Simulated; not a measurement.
# BH4NSSi: single point in a Gaussian basis from a Python script

Aim: a single point in a Gaussian basis, for BH4NSSi, run from a script. SMILES: SB1N[SiH2]1.

Computed with an electronic-structure code, driven from Python. Level of theory: MP2/def2-SVPD.

### 1 Starting point

Bond lengths: S1–B2 1.824 Å, B2–N3 1.506 Å, B2–Si4 1.984 Å, N3–Si4 1.664 Å, S1–H5 1.397 Å, N3–H6 1.067 Å, Si4–H7 1.515 Å, Si4–H8 1.459 Å. Angles: S1–B2–N3 151.0°, S1–B2–Si4 153.8°, N3–B2–Si4 54.9°, B2–S1–H5 95.4°, B2–N3–Si4 77.3°, B2–N3–H6 106.8°, Si4–N3–H6 107.0°, B2–Si4–N3 47.8°, B2–Si4–H7 106.4°, B2–Si4–H8 109.3°, N3–Si4–H7 114.8°, N3–Si4–H8 119.3°, H7–Si4–H8 125.9°.

The script holds or builds the structure itself.

### 2 Script

bh4nssi.py reads:

```python
import dft
import numpy as np

config = {
    "basis_set": "def2-SVPD",
    "method": "MP2",
}


def main() -> None:
    geometry_ang = [
        ("S", (-0.7697, 2.1916, -0.7446)),
        ("B", (-0.2134, 0.6759, 0.1034)),
        ("N", (0.7233, -0.0402, 1.0398)),
        ("Si", (-0.195, -1.2825, 0.4204)),
        ("H", (0.0759, 2.0428, -1.8464)),
        ("H", (1.6721, -0.0809, 0.5541)),
        ("H", (-1.4487, -1.6008, 1.2094)),
        ("H", (0.2476, -1.963, -0.7919)),
    ]
    geometry = dft.Crystal.molecule()
    for symbol, xyz in geometry_ang:
        geometry = geometry.atom(symbol, xyz)

    calculation = geometry.calculation()
    calculation = calculation.basis(gaussian=config["basis_set"])
    calculation = calculation.correlation(config["method"]).forces()
    summary = calculation.session().plan(threads=1).execute().report

    print(f"E = {summary['free_energy_ev']:.6f} eV = {summary['free_energy_ev'] / 27.211386246:.7f} Ha")
    print("converged:", summary["converged"], " doubts:", summary["published_state_doubts"] or "none")

    parts = summary["correlation"]
    for name in ("random_phase", "coupled_cluster", "perturbative"):
        if name in parts:
            print(f"{name:16s} {parts[name]['energy']['hartree']:12.7f} Ha")
    if "second_order" in parts:
        pair = parts["second_order"]
        print(f"MP2 same spin {pair['same_spin']['hartree']:.7f} Ha, opposite spin {pair['opposite_spin']['hartree']:.7f} Ha")

    symbols = [site.symbol for site in geometry.cartesian_sites]
    forces = np.array(summary["forces_ev_ang"])
    print("largest force", round(float(np.linalg.norm(forces, axis=1).max()), 4), "eV/A, rms", round(float(np.sqrt((forces ** 2).mean())), 4))

    charges = summary["charge_distribution"]
    print("dipole moment", round(4.803205 * float(np.linalg.norm(charges["dipole_moment_e_ang"])), 3), "D")
    print("Mulliken:", [(s, round(q, 3)) for s, q in zip(symbols, charges["mulliken_charges_e"])])


if __name__ == "__main__":
    main()
```

### 3 The run

Run with:

```sh
python bh4nssi.py
```

What it wrote:

```text
E = -20900.882586 eV = -768.0932679 Ha
converged: True  doubts: none
MP2 same spin -0.1218682 Ha, opposite spin -0.3837131 Ha
largest force 5.8871 eV/A, rms 1.8449
dipole moment 2.397 D
Mulliken: [('S', -0.515), ('B', 0.408), ('N', -0.442), ('Si', 0.174), ('H', 0.207), ('H', 0.15), ('H', -0.001), ('H', 0.019)]
```

Wall time 6.8 s (1 thread of Arm Neoverse V1, shared host); peak memory 0.39 GiB.

Lines on the test bed's own set-up are left out of the output.

### 4 What the engine kept of the run

The report of the run holds:

| item | value |
| --- | --- |
| SCF cycles in all | 18 |
| orbitals (without the frozen core) | 111 |
| total energy (eV) | -20900.88259 |

### 5 The command-line twin

Run from a file, the same calculation prints its log.

input.yaml reads:

```yaml
crystal:
  periodic: [false, false, false]
  atoms:
    - { symbol: S, position_ang: [-0.7697, 2.1916, -0.7446] }
    - { symbol: B, position_ang: [-0.2134, 0.6759, 0.1034] }
    - { symbol: "N", position_ang: [0.7233, -0.0402, 1.0398] }
    - { symbol: Si, position_ang: [-0.195, -1.2825, 0.4204] }
    - { symbol: H, position_ang: [0.0759, 2.0428, -1.8464] }
    - { symbol: H, position_ang: [1.6721, -0.0809, 0.5541] }
    - { symbol: H, position_ang: [-1.4487, -1.6008, 1.2094] }
    - { symbol: H, position_ang: [0.2476, -1.963, -0.7919] }
basis:
  gaussian: { orbitals: def2-SVPD }
correlation:
  method: mp2
output:
  forces: true
```

Run with:

```sh
dft run input.yaml --threads 1 --pin off --max-ram 4096MiB --backend cpu --events-out ev --progress --plain --runs-dir out
```

What it wrote, cut to the lines that bear on the results:

```text
Warning: RAYON_NUM_THREADS=1 ignored (pool sized by the plan → 1); use --threads N
[...]
Functional definition: HF
[...]
1186 factors; integrals over basis functions are off by at most 1.4e-3 eV
[...]
mean field -20887.12501884 eV, -767.5876866406 hartree, gradient 2.1e-6 eV, S^2 0.000000; 0 other end points of the search recorded, 0 dependent functions left out
12 core orbitals not correlated: weight in the atoms' cores, before any rotation towards them, 1.000 or more for the frozen orbitals, at most 0.000 for the correlated occupied ones
reference -20887.12501884 eV, -767.5876866406 hartree; 11, 11 occupied and 100, 100 virtual orbitals, 1186 factors
second order -13.75756700 eV of doubles, -0.00000000 eV of singles
[...]
Total energy: -20900.88258584 eV, -768.0932679027 hartree
Atom 0 at    -0.769700     2.191600    -0.744600 Å, force     1.070001     0.472347    -0.763099 eV/Å
Atom 1 at    -0.213400     0.675900     0.103400 Å, force     0.116569    -2.553019     1.030851 eV/Å
Atom 2 at     0.723300    -0.040200     1.039800 Å, force     3.758324     4.257090    -1.552314 eV/Å
Atom 3 at    -0.195000    -1.282500     0.420400 Å, force    -5.023622    -1.627921    -1.465968 eV/Å
Atom 4 at     0.075900     2.042800    -1.846400 Å, force    -0.602421     0.062446     1.038726 eV/Å
Atom 5 at     1.672100    -0.080900     0.554100 Å, force    -0.520887     0.691835     1.826682 eV/Å
Atom 6 at    -1.448700    -1.600800     1.209400 Å, force     1.003438    -0.656744    -0.150946 eV/Å
Atom 7 at     0.247600    -1.963000    -0.791900 Å, force     0.198597    -0.646034     0.036069 eV/Å
Dipole moment:     0.376906    -0.231738    -0.230608 e Å
```

It took 6.4 s on 1 thread of Arm Neoverse V1, shared host; peak memory 0.31 GiB.

Script and command line differ by 0.000 meV in the energy.

### 6 What came out

| quantity | value |
| --- | --- |
| total energy | -20900.8826 eV |
| largest force | 5.887 eV/Å |
| dipole moment | 2.40 D |

What this shows: Forces reach 5.89 eV/Å, so the atoms aren't at rest. The geometry is a force-field or estimated start, not a minimum of this method, and the basis set is short of its limit. Mulliken charges are unreliable in a basis with diffuse functions.
